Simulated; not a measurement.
# Zn2SeS: a closer look at a trial structure, part 3 of 4

This session takes a relaxed cell of Zn2SeS and sets out to locate the band edges and the effective masses and see how the gap depends on the level of theory.

Earlier steps stand in the parts before.

## 5. Changing settings: starting moments, mp_grid.grid [4, 4, 1], spin_polarized true

Contents of input.yaml:

```yaml
crystal:
  lattice:
    - [3.9495058759, -2.89e-08, 0.0]
    - [-1.9747529129, 3.4203724353, 0.0]
    - [0.0, 0.0, 12.9326383]
  atoms:
    - { symbol: Zn, position: [0.0, 0.0, 0.010796], spin: 0.2 }
    - { symbol: Zn, position: [0.0, 0.0, 0.489563], spin: 0.2 }
    - { symbol: Zn, position: [0.3333333333, 0.6666666667, 0.250019], spin: 0.2 }
    - { symbol: Zn, position: [0.6666666667, 0.3333333333, 0.750268], spin: 0.2 }
    - { symbol: Se, position: [0.0, 0.0, 0.681456], spin: 0.2 }
    - { symbol: Se, position: [0.6666666667, 0.3333333333, 0.941824], spin: 0.2 }
    - { symbol: S, position: [0.0, 0.0, 0.192874], spin: 0.2 }
    - { symbol: S, position: [0.3333333333, 0.6666666667, 0.4332], spin: 0.2 }
basis:
  ecutwfc: 500
kpoints:
  mp_grid: { grid: [4, 4, 1] }
hamiltonian:
  xc: r2scan
scf:
  occupations: { method: gaussian, width: 0.02 }
output:
  forces: true
  eigenvalues: true
  stress: true
magnetization:
  spin_polarized: true
```

The run is started by

```console
dft run input.yaml --threads 4 --pin off --max-ram 8192MiB --backend cpu --events-out ev --progress --plain --runs-dir out
```

What it wrote:

```text
Warning: RAYON_NUM_THREADS=4 ignored (pool sized by the plan → 4); use --threads N
Engine: dft, x86_64-unknown-linux-gnu
Pseudopotentials: kind: paw
Pseudopotential: Zn, paw, valence charge 12, recommended cutoff 500 eV (meta_gga), Zn.paw
Pseudopotential: Se, paw, valence charge 16, recommended cutoff 500 eV (meta_gga), Se.paw
Pseudopotential: S, paw, valence charge 6, recommended cutoff 500 eV (meta_gga), S.paw
Functional definition: r2SCAN
  parameter k0 = 0.174
  parameter k1 = 0.065
  parameter a1 = 4.9479
  exchange = r2scan_x(k0 = k0, k1 = k1, a1 = a1)
  correlation = r2scan_c
Crystal: 8 atoms, lattice volume = 174.704 Å³
Basis set: ecut = 500 eV, 4421 PW (Γ), exchange–correlation on 120×120×384 points (64 copies of the dense FFT grid, shifted against one another)
Bands: 57, of which v1, the nominal top of the filled ones, is band 46 counted from 1 (45 counted from 0)
Symmetry: 6 space group operations
Space group: P3m1 (ITA 156), of the structure as read, at distance tolerance 5.6e-5 Å
Magnetic group: BNS 156.49 (UNI 1279), of the structure as read, at distance tolerance 5.6e-5 Å
k-points: 4 of 16 (time reversal used)
Non-local potential: Zn, projectors of the file, l = 0: 2, l = 1: 2, l = 2: 3, l = 3: 1
Non-local potential: Se, projectors of the file, l = 0: 2, l = 1: 2, l = 2: 3, l = 3: 1
Non-local potential: S, projectors of the file, l = 0: 2, l = 1: 2, l = 2: 2
PAW form: soft (Blöchl's): semilocal exchange-correlation on the pseudo side does not see the compensation charge
PAW frozen core: Zn, regenerated for the run's functional (the file was generated under x = pbe(κ = 0.804, μ = 0.2195149727645171), c = pbe(β = 0.06672455060314922))
PAW frozen core: Se, regenerated for the run's functional (the file was generated under x = pbe(κ = 0.804, μ = 0.2195149727645171), c = pbe(β = 0.06672455060314922))
PAW frozen core: S, regenerated for the run's functional (the file was generated under x = pbe(κ = 0.804, μ = 0.2195149727645171), c = pbe(β = 0.06672455060314922))
PAW one-centre angular grid: Zn, 590 points (default); XC on 261 of its mesh's 2673 points in the sphere
PAW one-centre angular grid: Se, 590 points (default); XC on 160 Gauss nodes
PAW one-centre angular grid: S, 302 points (default); XC on 160 Gauss nodes
Initial density: superposition of atomic densities (chi_scale 0.1, normalization cell, long waves kept (reshape's long-wave potential 0.85 eV rms))
Starting moments: Σ|m| = 1.6 μB on 8 of 8 sites
Initial wavefunctions: pseudopotential atomic-orbital guess
Functional: x = r2scan, c = r2scan; τ floored in thin density (d = 2e-4 eV/Å³)
SCF iter   1: F=—  HF=-26078.784612 eV  |F-HF|=—  |Δ(HF+E_count)|=         —  Δρ=4.21e-2 (↑2.48e-2 ↓4.21e-2)  dr2=5.74e0  dr2_τ=9.81e-3  dr2_m=4.30e-1  M=0.000 μB ∫|m|=0.102 μB  β_m=0.30  ethr=3.10e-3  ⟨swp⟩=7.5  Hψ=2012  notcnv=0
preconditioner: auto → Resta (q_TF=auto, 2.452 Å⁻¹)  ε∞=4.7  [insulator: Δε(μ)=0.293 eV  Ē_g=12.329 eV  σ=0.020 eV  W_gap=1.00  n_scr=52 (ndim 8)  ℏωp=23.8 eV  f_vac=0.027  D(μ)=0.00/eV (n_scr^D=0)  ε∞_Penn≈4.7]
spin=Collinear: Resta preconditioning applied to the charge; magnetization (m = ρ↑ − ρ↓) channel mixes plain (no charge-response kernel on spin).
SCF iter   2: F=—  HF=-26077.952489 eV  |F-HF|=—  |Δ(HF+E_count)|=   8.32e-1  Δρ=2.47e-2 (↑1.58e-2 ↓2.47e-2)  dr2=2.06e0  dr2_τ=2.44e-3  dr2_m=2.14e-1  M=0.000 μB ∫|m|=0.070 μB  β_m=0.30  ethr=3.10e-3  ⟨swp⟩=2.0  Hψ=839  notcnv=0  defer=32  κ⁻¹=1.0e0(r=1)
SCF iter   3: F=—  HF=-26077.625939 eV  |F-HF|=—  |Δ(HF+E_count)|=   3.27e-1  Δρ=1.02e-2 (↑1.02e-2 ↓9.50e-3)  dr2=2.02e-1  dr2_τ=1.06e-3  dr2_m=1.07e-1  M=0.000 μB ∫|m|=0.054 μB  β_m=0.30  ethr=2.23e-3  ⟨swp⟩=3.6  Hψ=813  notcnv=0  defer=36  κ⁻¹=1.4e-2(r=2)
SCF iter   4: F=—  HF=-26077.611095 eV  |F-HF|=—  |Δ(HF+E_count)|=   1.48e-2  Δρ=6.43e-3 (↑6.43e-3 ↓5.92e-3)  dr2=3.77e-2  dr2_τ=2.48e-4  dr2_m=5.37e-2  M=0.000 μB ∫|m|=0.043 μB  β_m=0.30  ethr=2.19e-4  ⟨swp⟩=2.8  Hψ=861  notcnv=0  defer=36  κ⁻¹=7.0e-4(r=3)
SCF iter   5: F=—  HF=-26077.624442 eV  |F-HF|=—  |Δ(HF+E_count)|=   1.33e-2  Δρ=5.26e-3 (↑5.26e-3 ↓3.22e-3)  dr2=9.49e-3  dr2_τ=5.63e-5  dr2_m=2.69e-2  M=0.000 μB ∫|m|=0.034 μB  β_m=0.30  ethr=4.09e-5  ⟨swp⟩=2.9  Hψ=777  notcnv=0  defer=36  κ⁻¹=1.8e-4(r=4)
SCF iter   6: F=—  HF=-26077.625661 eV  |F-HF|=—  |Δ(HF+E_count)|=   1.22e-3  Δρ=3.32e-3 (↑3.32e-3 ↓2.64e-3)  dr2=2.23e-3  dr2_τ=1.93e-5  dr2_m=1.36e-2  M=0.000 μB ∫|m|=0.027 μB  β_m=0.30  ethr=1.03e-5  ⟨swp⟩=2.0  Hψ=836  notcnv=0  defer=36
Mixer restart at iter 6: flushing history
spin-set hold released at iteration 6 (site moments contracting): the magnetisation degrees of freedom join the quasi-Newton model from the next iteration; the mixer history was flushed
SCF iter   7: F=—  HF=-26077.626616 eV  |F-HF|=—  |Δ(HF+E_count)|=   9.55e-4  Δρ=2.43e-3 (↑2.43e-3 ↓1.84e-3)  dr2=1.51e-3  dr2_τ=7.00e-6  dr2_m=6.84e-3  M=0.000 μB ∫|m|=0.022 μB  β_m=0.30  ethr=2.42e-6  ⟨swp⟩=1.5  Hψ=523  notcnv=0  defer=36  κ⁻¹=1.0e0(r=1)
SCF iter   8: F=—  HF=-26077.627765 eV  |F-HF|=—  |Δ(HF+E_count)|=   1.15e-3  Δρ=1.53e-4 (↑1.53e-4 ↓9.84e-5)  dr2=9.65e-5  dr2_τ=6.63e-7  dr2_m=1.05e-5  M=0.000 μB ∫|m|=0.007 μB  β_m=0.30  ethr=1.64e-6  ⟨swp⟩=2.0  Hψ=782  notcnv=0  defer=36  κ⁻¹=3.9e-3(r=2)
SCF iter   9: F=—  HF=-26077.627716 eV  |F-HF|=—  |Δ(HF+E_count)|=   4.90e-5  Δρ=1.16e-4 (↑1.16e-4 ↓8.52e-5)  dr2=6.76e-5  dr2_τ=1.95e-7  dr2_m=4.33e-6  M=0.000 μB ∫|m|=0.005 μB  β_m=0.30  ethr=1.05e-7  ⟨swp⟩=2.6  Hψ=841  notcnv=0  defer=36  κ⁻¹=6.1e-4(r=3)
SCF iter  10: F=—  HF=-26077.627769 eV  |F-HF|=—  |Δ(HF+E_count)|=   5.29e-5  Δρ=4.81e-5 (↑4.81e-5 ↓4.69e-5)  dr2=1.84e-5  dr2_τ=5.73e-8  dr2_m=7.55e-7  M=0.000 μB ∫|m|=0.003 μB  β_m=0.30  ethr=7.35e-8  ⟨swp⟩=2.9  Hψ=776  notcnv=0  defer=36  κ⁻¹=2.6e-4(r=4)
SCF iter  11: F=—  HF=-26077.627776 eV  |F-HF|=—  |Δ(HF+E_count)|=   7.05e-6  Δρ=1.74e-5 (↑1.58e-5 ↓1.74e-5)  dr2=1.88e-6  dr2_τ=3.40e-9  dr2_m=7.96e-8  M=0.000 μB ∫|m|=0.000 μB  β_m=0.30  ethr=2.00e-8  ⟨swp⟩=2.0  Hψ=708  notcnv=0  defer=36  κ⁻¹=2.9e-5(r=5)
SCF iter  12: F=—  HF=-26077.627776 eV  |F-HF|=—  |Δ(HF+E_count)|=   8.45e-7  Δρ=1.12e-5 (↑9.63e-6 ↓1.12e-5)  dr2=2.80e-7  dr2_τ=9.38e-10  dr2_m=1.81e-8  M=0.000 μB ∫|m|=0.000 μB  β_m=0.30  ethr=2.04e-9  ⟨swp⟩=2.0  Hψ=788  notcnv=0  defer=36  κ⁻¹=6.1e-6(r=6)
SCF iter  13: F=—  HF=-26077.627777 eV  |F-HF|=—  |Δ(HF+E_count)|=   9.35e-7  Δρ=7.74e-6 (↑6.92e-6 ↓7.74e-6)  dr2=1.58e-7  dr2_τ=4.17e-10  dr2_m=4.57e-9  M=0.000 μB ∫|m|=0.000 μB  β_m=0.30  ethr=1.09e-10  ⟨swp⟩=11.6  Hψ=2211  notcnv=0  κ⁻¹=2.8e-6(r=7)
SCF iter  14: F=—  HF=-26077.627778 eV  |F-HF|=—  |Δ(HF+E_count)|=   1.56e-7  Δρ=5.15e-6 (↑4.48e-6 ↓5.15e-6)  dr2=8.31e-8  dr2_τ=1.35e-10  dr2_m=1.07e-9  M=0.000 μB ∫|m|=0.000 μB  β_m=0.30  ethr=1.09e-10  ⟨swp⟩=4.1  Hψ=1531  notcnv=0  κ⁻¹=8.0e-8(r=8)
SCF iter  15: F=-26077.627778 eV  HF=-26077.627778 eV  |F-HF|=1.24e-9  |Δ(HF+E_count)|=   2.19e-8  Δρ=5.86e-7 (↑5.52e-7 ↓5.86e-7)  dr2=1.77e-9  dr2_τ=6.77e-12  dr2_m=3.51e-11  M=0.000 μB ∫|m|=0.000 μB  ethr=9.03e-11  ⟨swp⟩=4.1  Hψ=1276  notcnv=0
SCF 1 converged in 15 iterations: F = -26077.627778 eV  dr2 = 1.77e-9
WARN: the starting moments were not kept: the SCF closed with an absolute magnetisation of 1.6e-5 μB, where they sum to 1.6 μB in size (8 sites). That is at most 0.1 of that sum. Measured as dr2_m measures the in/out step, that magnetisation stands 1.3e-11 eV from none, at or under the dr2_threshold of 1.0e-7 eV: it is no larger than a step whose dr2_m would equal this threshold. The system may hold no moment; this SCF shows only that its start led to no more than that. To try another start: raise the starting moments (crystal.atoms[].spin, magnetization.per_species, magnetization.initial_magnetization, or on a non-collinear deck that types none of these the spinor_matrix: blocks that start its atoms; where the total moment is fixed, keep their sum and leave initial_magnetization as it is; typed ones take the place of any that the run laid by itself, positive ones on a crystal's lanthanoids without a Hubbard term where scf.initial_density.shell_occupations: [] is typed) or, if the notice of its spin-set hold's release reads "site moments contracting" or "site moments show no strong build", lengthen the hold (scf.mixing.spin_hold: { on: { confirm: 4 } }). Each may lead to a state that holds a moment. A second SCF, from the converged charge density, with the starting moments and any scf.initial_density.shell_occupations laid on it anew, would have followed, and was not run: the deck does not ask for one (magnetization.retry_lost_moments is false, the default). To let it run, set magnetization.retry_lost_moments: true and run the deck again, where that key's refused combinations let it; where memory then withholds it, that run's warning says so.
this state was not tested for a lower state beside it, because the mixer in use, unlike msr1, does not test its closes by its own steps (another_mixer; see scf.mixing.algorithm and scf.lower_state_search)
SCF converged after 15 iterations
Magnetization: 0.0000 μB (46.0000 up, 46.0000 down)
Absolute magnetization: 0.0000 μB (∫|ρ↑−ρ↓|, with the PAW one-centre terms)
Spin contamination: 0.0000 ħ² per cell (⟨S²⟩ above its minimum at these occupations)
Per-site moments (μB) at R_I (Å): [(1.2303356186789999e-7, 0.9713339280098026), (3.161252282896166e-7, 0.9874925999238714), (3.844960683371457e-7, 0.9772181167783238), (1.2429346868201877e-7, 1.009697803796929), (-4.5012792557787786e-7, 1.009697803796929), (-4.513940627452275e-7, 1.010008440473841), (-2.6011475503752837e-6, 0.9713339280098026), (-2.6350202272851396e-6, 0.9772181167783238)]
Free energy (F): -26077.627778 eV
Harris-Foulkes:  -26077.627778 eV  (|F-HF|=1.24e-9)
Internal energy: -26077.627778 eV  (E = F + TS)
E sigma→0 (E₀):  -26077.627778 eV
Fermi energy:    6.844048 eV
--- Per-component energies (eV) ---
  E_band       = -831.543671
  E_kinetic    = 971.369355
  E_local      = -14192.664321  (includes V_loc(G=0)·N_el)
  E_nonlocal   = 1340.531713
  E_hartree    = 6437.295029
  E_xc         = -874.005341
  E_vxc        = -612.145944  (∫ρ·V_xc dr)
  E_paw        = -12472.832640  (= ΣΔE_a)
  E_vpaw       = -1243.893579  (= ΣTr[D̂ρ^β])
  E_aug_tail   = -0.000637  (compensation charges beyond the density's cutoff)
  E_vtau       = 30.667727  (kinetic-family band-sum trace: ∫τ·v_τ [+ j·A + Jᵃ·Aᵃ] dr)
  E_ewald      = -7282.841387
  E_core_change = -4.479549  (= ΣΔE_core)
  E_smearing   = -0.000000  (= −TS)
  E_closure    = -0.000000  (closes the sum)
  Σ components = -26077.627778   (vs F -26077.627778, Δ=0.00e0)
--- Forces (eV/Å), atoms counted from 1 ---
  atom   1  Zn     0.00000000     0.00000000     0.00318005
  atom   2  Zn     0.00000000    -0.00000000     0.03796987
  atom   3  Zn     0.00000000    -0.00000000     0.03752749
  atom   4  Zn     0.00000000     0.00000000    -0.01253771
  atom   5  Se     0.00000000    -0.00000000     0.00095749
  atom   6  Se     0.00000000     0.00000000     0.01074700
  atom   7  S      0.00000000    -0.00000000    -0.03806978
  atom   8  S      0.00000000    -0.00000000    -0.03979890
  max |Σ_I F_I| component: 2.45e-5 eV/Å
--- Stress (GPa, compression-positive) ---
       -1.912304       0.000000       0.000000
        0.000000      -1.912304      -0.000000
       -0.000000      -0.000000      -2.338018
  P = ⅓ Tr σ = -2.0542 GPa (-20.542 kbar)
--- Band table (eV; the first three rows and the last of 8) ---
  k-point 0 ↑: bands = ["-41.5893", "-41.5826", "-41.5826", "-41.5734", "-41.5699", "-41.5699", "-41.5675", "-41.5675", "-41.5566", "-41.5566", "-7.8456", "-7.4486", "-7.4373", "-6.9965", "-0.9126", "-0.9126", "-0.8956", "-0.8704", "-0.8704", "-0.7953", "-0.7264", "-0.7120", "-0.7120", "-0.6769", "-0.6769", "-0.4963", "-0.4963", "-0.4555", "-0.4555", "-0.3617", "-0.3617", "-0.3359", "-0.3359", "-0.2440", "0.4895", "2.7511", "2.7725", "4.5616", "4.5616", "5.0009", "5.0009", "5.4698", "5.4698", "5.5988", "5.9054", "5.9054", "7.7825", "8.7079", "9.3592", "9.4070", "12.1319", "12.1319", "12.3083", "12.5796", "12.5796", "12.7415", "12.8794"]
  k-point 1 ↑: bands = ["-41.5891", "-41.5826", "-41.5826", "-41.5733", "-41.5699", "-41.5697", "-41.5676", "-41.5675", "-41.5566", "-41.5564", "-7.5054", "-7.1774", "-7.1529", "-6.8176", "-0.8999", "-0.8616", "-0.8435", "-0.7956", "-0.7848", "-0.7482", "-0.6995", "-0.6873", "-0.6525", "-0.6043", "-0.6040", "-0.5030", "-0.4915", "-0.4594", "-0.4462", "-0.3823", "-0.3584", "-0.3543", "-0.3268", "-0.1758", "0.9437", "2.1133", "2.2367", "2.9669", "3.2441", "3.9053", "3.9112", "4.1143", "4.4668", "4.8150", "5.1219", "5.3995", "9.3674", "9.7732", "10.2148", "10.5550", "10.9744", "11.3306", "12.2147", "12.7319", "12.8402", "13.1340", "13.3593"]
  k-point 2 ↑: bands = ["-41.5890", "-41.5827", "-41.5826", "-41.5732", "-41.5699", "-41.5695", "-41.5676", "-41.5675", "-41.5566", "-41.5562", "-7.0547", "-6.8962", "-6.8139", "-6.6780", "-0.8853", "-0.7915", "-0.7895", "-0.7011", "-0.6957", "-0.6677", "-0.6400", "-0.6025", "-0.5458", "-0.5322", "-0.4962", "-0.4611", "-0.4273", "-0.4270", "-0.3265", "-0.3065", "-0.3059", "-0.2621", "-0.2226", "-0.1934", "0.5676", "0.8612", "1.2003", "1.4439", "2.8157", "3.2848", "3.3572", "3.9907", "4.1150", "4.2810", "4.6034", "4.9490", "9.0345", "9.1235", "9.5329", "10.1264", "10.6990", "11.3974", "12.1321", "12.3103", "12.7776", "13.8331", "14.2717"]
  k-point 3 ↓: bands = ["-41.5890", "-41.5827", "-41.5826", "-41.5732", "-41.5698", "-41.5696", "-41.5676", "-41.5675", "-41.5565", "-41.5563", "-7.0685", "-6.8975", "-6.8186", "-6.6739", "-0.8307", "-0.7997", "-0.7357", "-0.7049", "-0.6899", "-0.6881", "-0.6485", "-0.6178", "-0.5563", "-0.5210", "-0.5146", "-0.4833", "-0.4508", "-0.4224", "-0.3924", "-0.3689", "-0.3311", "-0.2645", "-0.2367", "-0.0877", "1.0264", "1.2019", "1.2976", "1.7829", "2.5542", "2.8456", "3.1542", "3.4276", "3.9464", "4.0012", "4.2467", "4.4784", "10.0649", "10.3231", "10.8769", "11.1742", "11.4405", "11.6232", "12.0401", "12.7095", "12.8586", "13.0688", "13.7110"]
```

Wall time 8.7 s (4 threads of AMD EPYC 7R43 (Zen 3), shared host); peak memory 0.89 GiB.

| run | ending | energy change | pressure (GPa) | gap (eV) | force (eV/Å) | cycles | time |
| --- | --- | --- | --- | --- | --- | --- | --- |
| step 4 | converged | 0 | -2.2 | 1.89 | 0.03 | 9 | 1.8 min |
| variant | converged | +15.0 meV/atom | -2.1 | 1.88 | 0.04 | 15 | 8.7 s |

Changing the spin polarisation and k-point mesh moves the energy by +15.0 meV/atom. The moments died out, so spin adds nothing to this shift.

## 6. Band edges anywhere in the zone (r2SCAN)

Contents of input.yaml:

```yaml
crystal:
  lattice:
    - [3.9495058759, -2.89e-08, 0.0]
    - [-1.9747529129, 3.4203724353, 0.0]
    - [0.0, 0.0, 12.9326383]
  atoms:
    - { symbol: Zn, position: [0.0, 0.0, 0.010796] }
    - { symbol: Zn, position: [0.0, 0.0, 0.489563] }
    - { symbol: Zn, position: [0.3333333333, 0.6666666667, 0.250019] }
    - { symbol: Zn, position: [0.6666666667, 0.3333333333, 0.750268] }
    - { symbol: Se, position: [0.0, 0.0, 0.681456] }
    - { symbol: Se, position: [0.6666666667, 0.3333333333, 0.941824] }
    - { symbol: S, position: [0.0, 0.0, 0.192874] }
    - { symbol: S, position: [0.3333333333, 0.6666666667, 0.4332] }
basis:
  ecutwfc: 500
kpoints:
  mp_grid: { grid: [12, 12, 2] }
  band_path: { path: [VBM, CBM], npoints: 2 }
hamiltonian:
  xc: r2scan
scf:
  occupations: { method: gaussian, width: 0.02 }
output:
  forces: false
  stress: false
  eigenvalues: true
checkpoint:
  read: start.run
  write: ck
  compress: false
  write_wavefunctions: false
  write_every: 100000
```

The run is started by

```console
dft run input.yaml --threads 4 --pin off --max-ram 8192MiB --backend cpu --events-out ev --progress --plain --runs-dir out
```

What it wrote (excerpt; [...] marks lines left out):

```text
[...]
SCF converged after 3 iterations
Free energy (F): -26077.747641 eV
[...]
E sigma→0 (E₀):  -26077.747641 eV
Fermi energy:    6.832110 eV
[...]
--- Band table (eV; the first three rows and the last of 38) ---
[...]
```

It took 33 s on 4 threads of AMD EPYC 7R43 (Zen 3), shared host; peak memory 1.1 GiB.

(Continued in part 4 of 4.)
